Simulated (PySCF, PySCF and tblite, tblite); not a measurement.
**C₆H₇FO₂Si: a path driven as a shift of bonds, and NMR exchange**

How fast is a shift of bonds in C₆H₇FO₂Si (`O=C(O)C1=C([SiH3])CC=C1F`), and when do the exchanging lines merge?

Programs: PySCF 2.14.0 with density-fitted response routines of our own, and tblite 0.8.0. All values are computed, except where a source is named. Atoms count from 0 throughout.

## 1. The starting structure

17 atoms, charge 0, multiplicity 1; geometry from: force field or distance geometry start.

Bonds of the start (Å): C1–C3 1.47, C1–O2 1.35, C3–C4 1.36, C3–C8 1.45, C4–C6 1.51, C4–Si5 1.82, C6–C7 1.50, C6–H14 1.09, C6–H15 1.11, C7–C8 1.33, C7–H16 1.08, C8–F9 1.33, O0–C1 1.21, O2–H10 0.98, Si5–H11 1.48, Si5–H12 1.49, Si5–H13 1.48.

## 2. GFN2-xTB relaxation, start minimum

The job: settings as JSON, then the geometry in Å.

```
{"job": {"xc": "GFN2-xTB", "basis": "xTB", "kind": "relax"}, "charge": 0, "multiplicity": 1}
O      0.491700     2.634600     0.252000
C      1.137400     1.653400    -0.028300
O      2.442700     1.760300    -0.362300
C      0.656900     0.263400    -0.039200
C     -0.625500    -0.163900     0.067200
Si    -2.174600     0.772300     0.207900
C     -0.664800    -1.670400     0.006200
C      0.789100    -2.029500    -0.112000
C      1.506300    -0.912500    -0.134600
F      2.833600    -0.875700    -0.219500
H      2.608200     2.723400    -0.318200
H     -2.324100     1.721900    -0.914800
H     -2.244400     1.472900     1.526700
H     -3.304900    -0.177500     0.147000
H     -1.229000    -2.030100    -0.855700
H     -1.087900    -2.099500     0.939600
H      1.182500    -3.031000    -0.172000
```

Launch:

```sh
$ OMP_NUM_THREADS=1 python ens_run.py task.json out
```

The driver reads the study from task.json and runs its stages one after another.

The program printed:

```text
step      E/eV     max force
  0    -843.13523    2.228
  1    -843.22452    0.700
  2    -843.25295    0.566
  3    -843.27000    0.429
  4    -843.28546    0.380
  5    -843.29497    0.364
  6    -843.30214    0.267
  7    -843.30830    0.160
  8    -843.31234    0.153
  9    -843.31537    0.169
 10    -843.31802    0.145
 11    -843.32087    0.142
 12    -843.32384    0.155
 13    -843.32695    0.170
 14    -843.33106    0.190
 15    -843.33744    0.230
 16    -843.34591    0.230
 17    -843.35374    0.201
 18    -843.35967    0.151
 19    -843.36440    0.158
 20    -843.36850    0.183
 21    -843.37267    0.168
 22    -843.37613    0.125
 23    -843.37864    0.117
 24    -843.38039    0.097
 25    -843.38178    0.125
 26    -843.38304    0.091
 27    -843.38429    0.096
 28    -843.38549    0.100
 29    -843.38646    0.065
 30    -843.38713    0.107
 31    -843.38763    0.058
 32    -843.38808    0.060
 33    -843.38846    0.047
 34    -843.38872    0.034
 35    -843.38886    0.024
 36    -843.38898    0.034
 37    -843.38913    0.040
 38    -843.38932    0.035
 39    -843.38951    0.031
 40    -843.38969    0.037
 41    -843.38985    0.030
 42    -843.38998    0.029
 43    -843.39010    0.027
 44    -843.39022    0.033
 45    -843.39037    0.043
 46    -843.39058    0.049
 47    -843.39078    0.042
 48    -843.39090    0.025
 49    -843.39096    0.021
 50    -843.39100    0.024
 51    -843.39108    0.028
 52    -843.39123    0.035
 53    -843.39147    0.038
 54    -843.39174    0.034
 55    -843.39194    0.031
 56    -843.39205    0.025
 57    -843.39213    0.025
 58    -843.39224    0.028
 59    -843.39236    0.024
 60    -843.39245    0.020
 61    -843.39250    0.014
 62    -843.39253    0.010
 63    -843.39256    0.013
 64    -843.39259    0.017
 65    -843.39262    0.014
 66    -843.39264    0.008
 67    -843.39265    0.005
 68    -843.39265    0.005
 69    -843.39265    0.005
 70    -843.39266    0.004
 71    -843.39266    0.003
 72    -843.39266    0.003
```

Relaxing gained 0.257 eV and moved the atoms by 0.21 Å on average (rms).

## 3. Relaxed scan, to the middle

The job: settings as JSON, then the geometry in Å.

```
{"job": {"xc": "GFN2-xTB", "basis": "xTB", "coordinate": [["d", [10, 2], 1], ["d", [10, 0], -1]], "kind": "drive"}, "charge": 0, "multiplicity": 1}
O      0.137601     2.437036     0.057074
C      1.002570     1.589008    -0.045995
O      2.293385     1.892931    -0.157258
C      0.682611     0.171242    -0.055687
C     -0.606707    -0.243475     0.050105
Si    -2.056510     0.945976     0.211774
C     -0.621023    -1.733628     0.008279
C      0.815677    -2.111147    -0.132801
C      1.546253    -0.987755    -0.167531
F      2.875205    -0.915082    -0.287046
H      2.420129     2.854303    -0.142983
H     -2.184761     1.746131    -0.998648
H     -1.967461     1.682589     1.465142
H     -3.221772     0.043085     0.291297
H     -1.226528    -2.093695    -0.826258
H     -1.069740    -2.145011     0.914906
H      1.174072    -3.120478    -0.194279
```

The program printed:

```text
point  coordinate     E/eV
  0     -1.227     -843.36876
  1     -1.091     -843.30101
  2     -0.958     -843.18692
  3     -0.822     -843.02765
  4     -0.686     -842.82417
  5     -0.540     -842.57941
  6     -0.384     -842.31038
  7     -0.206     -842.06275
  8     -0.008     -841.93569
```

The highest point is number 8, 33.0 kcal/mol above the first.

## 4. Relaxed scan, from the middle, back

The job: settings as JSON, then the geometry in Å.

```
{"job": {"xc": "GFN2-xTB", "basis": "xTB", "coordinate": [["d", [10, 2], 1], ["d", [10, 0], -1]], "kind": "drive"}, "charge": 0, "multiplicity": 1}
O      0.311133     2.426440     0.031353
C      1.168540     1.484690    -0.065067
O      2.331476     1.980158    -0.154738
C      0.763543     0.107807    -0.063133
C     -0.546817    -0.241618     0.045022
Si    -1.952059     1.003866     0.201720
C     -0.629816    -1.729318     0.014289
C      0.785728    -2.177088    -0.127672
C      1.570569    -1.091803    -0.167775
F      2.898241    -1.075880    -0.288712
H      1.505389     3.012689    -0.060428
H     -2.043719     1.804266    -1.012123
H     -1.815362     1.742543     1.449693
H     -3.145983     0.143883     0.289889
H     -1.255453    -2.070970    -0.812835
H     -1.093079    -2.111795     0.926260
H      1.095077    -3.202114    -0.186938
```

The program printed:

```text
point  coordinate     E/eV
  0     -0.221     -842.07935
  1     -0.401     -842.33885
  2     -0.560     -842.61368
  3     -0.707     -842.85974
  4     -0.848     -843.06084
  5     -0.986     -843.21613
  6     -1.124     -843.32243
  7     -1.262     -843.37982
```

## 5. Relaxed scan, from the middle, on

job is that of step 4.

The program printed:

```text
point  coordinate     E/eV
  0      0.191     -842.00542
  1      0.382     -842.23754
  2      0.549     -842.51151
  3      0.699     -842.75855
  4      0.842     -842.96459
  5      0.982     -843.11945
  6      1.122     -843.22599
  7      1.261     -843.28115
```

## 6. Nudged elastic band, leg 1

The job: settings as JSON, then the geometry in Å.

```
{"job": {"xc": "GFN2-xTB", "basis": "xTB", "kind": "neb"}, "charge": 0, "multiplicity": 1}
O      0.140562     2.436728     0.042947
C      1.002647     1.585175    -0.055270
O      2.294560     1.884160    -0.166718
C      0.677782     0.168489    -0.057278
C     -0.612911    -0.241059     0.051859
Si    -2.057861     0.954740     0.210933
C     -0.632264    -1.731400     0.020118
C      0.802988    -2.114824    -0.119900
C      1.537392    -0.994173    -0.161992
F      2.866608    -0.926847    -0.281649
H      2.424918     2.845109    -0.156470
H     -2.187655     1.750410    -1.002319
H     -1.962793     1.695099     1.461871
H     -3.226381     0.056570     0.297470
H     -1.240461    -2.095416    -0.810667
H     -1.080567    -2.134818     0.930538
H      1.157885    -3.125790    -0.174874
```

The program printed:

```text
image   E - E0 / eV
  0       0.0000
  1       0.0448
  2       0.3528
  3       1.4590
  4       0.9394
  5       0.2389
  6       0.1006
```

The highest point is number 3, 33.6 kcal/mol above the first.

## 7. Saddle search, leg 1

The job: settings as JSON, then the geometry in Å.

```
{"job": {"xc": "GFN2-xTB", "basis": "xTB", "kind": "saddle"}, "charge": 0, "multiplicity": 1}
O      0.308608     2.418029     0.021919
C      1.177036     1.481198    -0.073346
O      2.332299     1.986247    -0.162248
C      0.777561     0.101915    -0.068359
C     -0.534472    -0.239717     0.044048
Si    -1.934907     1.011621     0.199147
C     -0.629412    -1.726017     0.019272
C      0.782659    -2.185001    -0.122072
C      1.576584    -1.105670    -0.169756
F      2.904724    -1.106171    -0.292676
H      1.479871     3.018897    -0.066566
H     -2.033353     1.807197    -1.017321
H     -1.804763     1.757088     1.444068
H     -3.127858     0.151808     0.292741
H     -1.259788    -2.059285    -0.807899
H     -1.097063    -2.098428     0.933277
H      1.082271    -3.213711    -0.174229
```

The program printed:

```text
step      E/eV     max force
  0    -841.93372   0.0207
  1    -841.93401   0.0010
lowest wavenumbers (cm-1): -1755.4 76.4 94.6 120.5 173.5 186.2
```

Point group Cs; 1 imaginary mode, 1755i cm⁻¹, carried by H10. Steps downhill from it reached both ends.

## 8. Shieldings, start: PBE0/pcSseg-1

The job: settings as JSON, then the geometry in Å.

```
{"job": {"kind": "nmr", "xc": "PBE0", "basis": "pcSseg-1", "pop": false}, "charge": 0, "multiplicity": 1}
O      0.137601     2.437036     0.057074
C      1.002570     1.589008    -0.045995
O      2.293385     1.892931    -0.157258
C      0.682611     0.171242    -0.055687
C     -0.606707    -0.243475     0.050105
Si    -2.056510     0.945976     0.211774
C     -0.621023    -1.733628     0.008279
C      0.815677    -2.111147    -0.132801
C      1.546253    -0.987755    -0.167531
F      2.875205    -0.915082    -0.287046
H      2.420129     2.854303    -0.142983
H     -2.184761     1.746131    -0.998648
H     -1.967461     1.682589     1.465142
H     -3.221772     0.043085     0.291297
H     -1.226528    -2.093695    -0.826258
H     -1.069740    -2.145011     0.914906
H      1.174072    -3.120478    -0.194279
```

The program printed:

```text
coarse grid: 15744 points
cycle   1  E = -771.6432014615  dE =  1.874e+00  |g| = 9.851e-01  |ddm| = 4.100e+00
cycle   2  E = -771.2827047319  dE =  3.605e-01  |g| = 1.711e+00  |ddm| = 2.505e+00
cycle   3  E = -771.8004133471  dE = -5.177e-01  |g| = 3.285e-01  |ddm| = 1.879e+00
cycle   4  E = -771.8201371775  dE = -1.972e-02  |g| = 8.497e-02  |ddm| = 3.280e-01
cycle   5  E = -771.8212211393  dE = -1.084e-03  |g| = 2.567e-02  |ddm| = 6.777e-02
cycle   6  E = -771.8213661402  dE = -1.450e-04  |g| = 6.587e-03  |ddm| = 3.220e-02
cycle   7  E = -771.8213753696  dE = -9.229e-06  |g| = 1.966e-03  |ddm| = 7.739e-03
final grid: 150800 points
cycle   8  E = -771.9051160946  dE = -2.843e-05  |g| = 1.164e-02  |ddm| = 4.399e-02
cycle   9  E = -771.9050612798  dE =  5.481e-05  |g| = 2.049e-02  |ddm| = 2.843e-02
cycle  10  E = -771.9051418121  dE = -8.053e-05  |g| = 2.410e-03  |ddm| = 1.928e-02
cycle  11  E = -771.9051428812  dE = -1.069e-06  |g| = 4.038e-04  |ddm| = 1.966e-03
cycle  12  E = -771.9051429045  dE = -2.327e-08  |g| = 1.586e-04  |ddm| = 4.789e-04
cycle  13  E = -771.9051429095  dE = -5.007e-09  |g| = 4.448e-05  |ddm| = 1.950e-04
cycle  14  E = -771.9051429099  dE = -4.056e-10  |g| = 2.076e-05  |ddm| = 6.187e-05
converged SCF energy = -771.9051429099

GIAO shielding tensors (ppm)
atom      isotropic    diamagn.    paramagn.     s11        s22        s33       span
  0 O      -84.888     406.878    -491.766   -301.347   -203.730    250.415    551.762
  1 C       16.241     248.276    -232.036    -75.671     47.748     76.645    152.316
  2 O      133.728     388.222    -254.494     -8.790    167.125    242.850    251.639
  3 C       41.215     264.514    -223.299    -63.291     63.170    123.765    187.056
  4 C        5.940     257.729    -251.789   -103.668    -45.224    166.710    270.378
  5 Si     434.648     881.020    -446.372    418.786    420.418    464.740     45.954
  6 C      142.493     250.755    -108.262    120.814    152.767    153.899     33.085
  7 C       65.053     260.791    -195.738    -11.072     56.809    149.424    160.496
  8 C       15.990     246.786    -230.796    -71.356     59.623     59.702    131.058
  9 F      301.886     471.353    -169.467    190.563    292.789    422.305    231.742
 10 H       25.030      28.949      -3.919     20.635     21.186     33.269     12.633
 11 H       27.133      29.415      -2.282     23.393     26.127     31.880      8.486
 12 H       27.128      29.409      -2.281     23.380     26.127     31.878      8.498
 13 H       27.617      29.293      -1.677     23.561     26.980     32.309      8.748
 14 H       28.336      29.458      -1.122     23.417     27.183     34.408     10.991
 15 H       28.333      29.452      -1.119     23.414     27.181     34.404     10.989
 16 H       25.493      30.473      -4.979     23.289     26.221     26.970      3.682
```

Run time: 33 s. Hardware: 1 thread of Arm Neoverse V2, shared host; peak memory 1 GiB.

In short: HOMO -6.97 eV, LUMO -1.97 eV; dipole 1.03 D.

## 9. Shieldings, saddle of leg 1: PBE0/pcSseg-1

The job: settings as JSON, then the geometry in Å.

```
{"job": {"kind": "nmr", "xc": "PBE0", "basis": "pcSseg-1", "pop": false}, "charge": 0, "multiplicity": 1}
O      0.310088     2.417429     0.025862
C      1.176810     1.479919    -0.074513
O      2.332289     1.983912    -0.168977
C      0.774573     0.102179    -0.068619
C     -0.537319    -0.240423     0.043856
Si    -1.937373     1.011304     0.200222
C     -0.629653    -1.727279     0.018857
C      0.783551    -2.183868    -0.120894
C      1.575133    -1.103128    -0.169088
F      2.903066    -1.098689    -0.290664
H      1.481544     3.015112    -0.067955
H     -2.026705     1.809433    -1.015395
H     -1.801193     1.754160     1.446132
H     -3.136433     0.159158     0.290923
H     -1.257103    -2.064220    -0.809277
H     -1.097638    -2.103392     0.931300
H      1.086365    -3.211607    -0.171772
```

The program printed:

```text
coarse grid: 15744 points
cycle   1  E = -771.5887223869  dE =  1.924e+00  |g| = 9.788e-01  |ddm| = 4.122e+00
cycle   2  E = -771.3410071244  dE =  2.477e-01  |g| = 1.543e+00  |ddm| = 1.877e+00
cycle   3  E = -771.7594572424  dE = -4.185e-01  |g| = 1.445e-01  |ddm| = 1.241e+00
cycle   4  E = -771.7632547872  dE = -3.798e-03  |g| = 7.598e-02  |ddm| = 2.224e-01
cycle   5  E = -771.7642854706  dE = -1.031e-03  |g| = 3.413e-02  |ddm| = 7.911e-02
cycle   6  E = -771.7644915012  dE = -2.060e-04  |g| = 9.033e-03  |ddm| = 3.032e-02
cycle   7  E = -771.7645052733  dE = -1.377e-05  |g| = 3.449e-03  |ddm| = 9.233e-03
cycle   8  E = -771.7645081416  dE = -2.868e-06  |g| = 6.521e-04  |ddm| = 3.512e-03
final grid: 150800 points
cycle   9  E = -771.8498784231  dE = -3.600e-05  |g| = 1.159e-02  |ddm| = 5.015e-02
cycle  10  E = -771.8498368549  dE =  4.157e-05  |g| = 1.876e-02  |ddm| = 2.507e-02
cycle  11  E = -771.8499041093  dE = -6.725e-05  |g| = 1.192e-03  |ddm| = 1.623e-02
cycle  12  E = -771.8499043572  dE = -2.478e-07  |g| = 5.584e-04  |ddm| = 1.547e-03
cycle  13  E = -771.8499044106  dE = -5.348e-08  |g| = 2.416e-04  |ddm| = 5.554e-04
cycle  14  E = -771.8499044211  dE = -1.042e-08  |g| = 5.303e-05  |ddm| = 2.020e-04
cycle  15  E = -771.8499044216  dE = -4.861e-10  |g| = 2.692e-05  |ddm| = 6.785e-05
converged SCF energy = -771.8499044216

GIAO shielding tensors (ppm)
atom      isotropic    diamagn.    paramagn.     s11        s22        s33       span
  0 O      -57.595     399.245    -456.839   -150.968    -76.550     54.733    205.701
  1 C        3.025     243.665    -240.640    -63.482    -23.791     96.348    159.830
  2 O      -48.848     399.478    -448.326   -188.221    -13.540     55.217    243.437
  3 C       45.867     261.345    -215.478    -59.087     62.470    134.218    193.305
  4 C        0.120     257.994    -257.874   -110.697    -49.875    160.931    271.628
  5 Si     434.168     880.997    -446.829    419.530    420.957    462.017     42.487
  6 C      141.093     250.719    -109.626    120.076    150.564    152.639     32.563
  7 C       64.917     260.553    -195.636    -11.734     56.235    150.250    161.984
  8 C       15.753     246.300    -230.547    -72.360     59.115     60.503    132.863
  9 F      301.536     470.641    -169.105    187.571    291.664    425.373    237.802
 10 H       10.830      25.587     -14.757     -2.836     12.380     22.947     25.784
 11 H       27.126      29.194      -2.068     23.240     26.354     31.785      8.545
 12 H       27.127      29.195      -2.068     23.241     26.354     31.785      8.545
 13 H       27.661      29.230      -1.569     23.689     26.960     32.334      8.646
 14 H       28.234      29.295      -1.061     23.381     27.095     34.225     10.844
 15 H       28.234      29.295      -1.061     23.381     27.095     34.225     10.844
 16 H       25.433      30.118      -4.685     23.277     26.141     26.881      3.604
```

Wall time 41 s (1 thread of Arm Neoverse V2, shared host); peak memory 1 GiB.

In short: HOMO -7.22 eV, LUMO -2.31 eV; dipole 2.96 D.

Orbitals, density, ELF and potential are computed afterwards from the orbital file.

Frontier orbitals at PBE0/pcSseg-1, with the share of their density that lies nearest to each atom:

```csv
orbital,energy (eV),lies on
HOMO,-7.22,"C7 34 %; C4, C8 about 19 % each; C3 8 %"
LUMO,-2.31,"C4 33 %; C1, C3 about 14 % each; O2 7 %"
```

ELF in a plane through or near 13 of the atoms.

Ten even steps from ' ' (0.00) to '@' (1.00):
```
                                                        
                                                        
                                                        
                  ::----::    ........                  
              ::==##%%%%**..  ++####**==..              
          ..++##%%%%**##**..  **##--%%**::              
          --**@@##++####--..  ::**##==..                
          --####**==..%%######%%++--**::::##%%==        
          ::**%%..++##++%%::--%%==####==@@@@@@@@--      
          ..==%%####==  --####--  ==::::@@@@@@@@--      
            ..==++==....==++--****##@@##==**##==        
                  ....--@@%%::@@++%%::==..              
              ..==..++**..%%++====++##==..              
              ::--..++##  ==    ..----::                
                ..::--%%@@@@==                          
                  ::%%@@@@@@@@::                        
                  ..##@@@@@@%%::                        
                    ..++##**..                          
                                                        
                                                        
```
The map spans 11.9 Å across and 11.4 Å up, centred on the molecule. Atoms in the plane (x, y in Å): O0 (-2.3, 0.7), C1 (-1.3, 1.4), O2 (-1.6, 2.6), C3 (0.0, 0.8), C4 (0.2, -0.6), Si5 (-1.3, -1.8), C6 (1.6, -0.9), C7 (2.3, 0.4), C8 (1.3, 1.4), F9 (1.5, 2.7), H10 (-2.7, 1.9), H13 (-0.7, -3.1), H16 (3.3, 0.6).

On the surface of density 0.002 e/bohr³ the electrostatic potential runs from -1.40 V near O2 to 1.36 V near H10.

(Continued in part 2 of 2.)
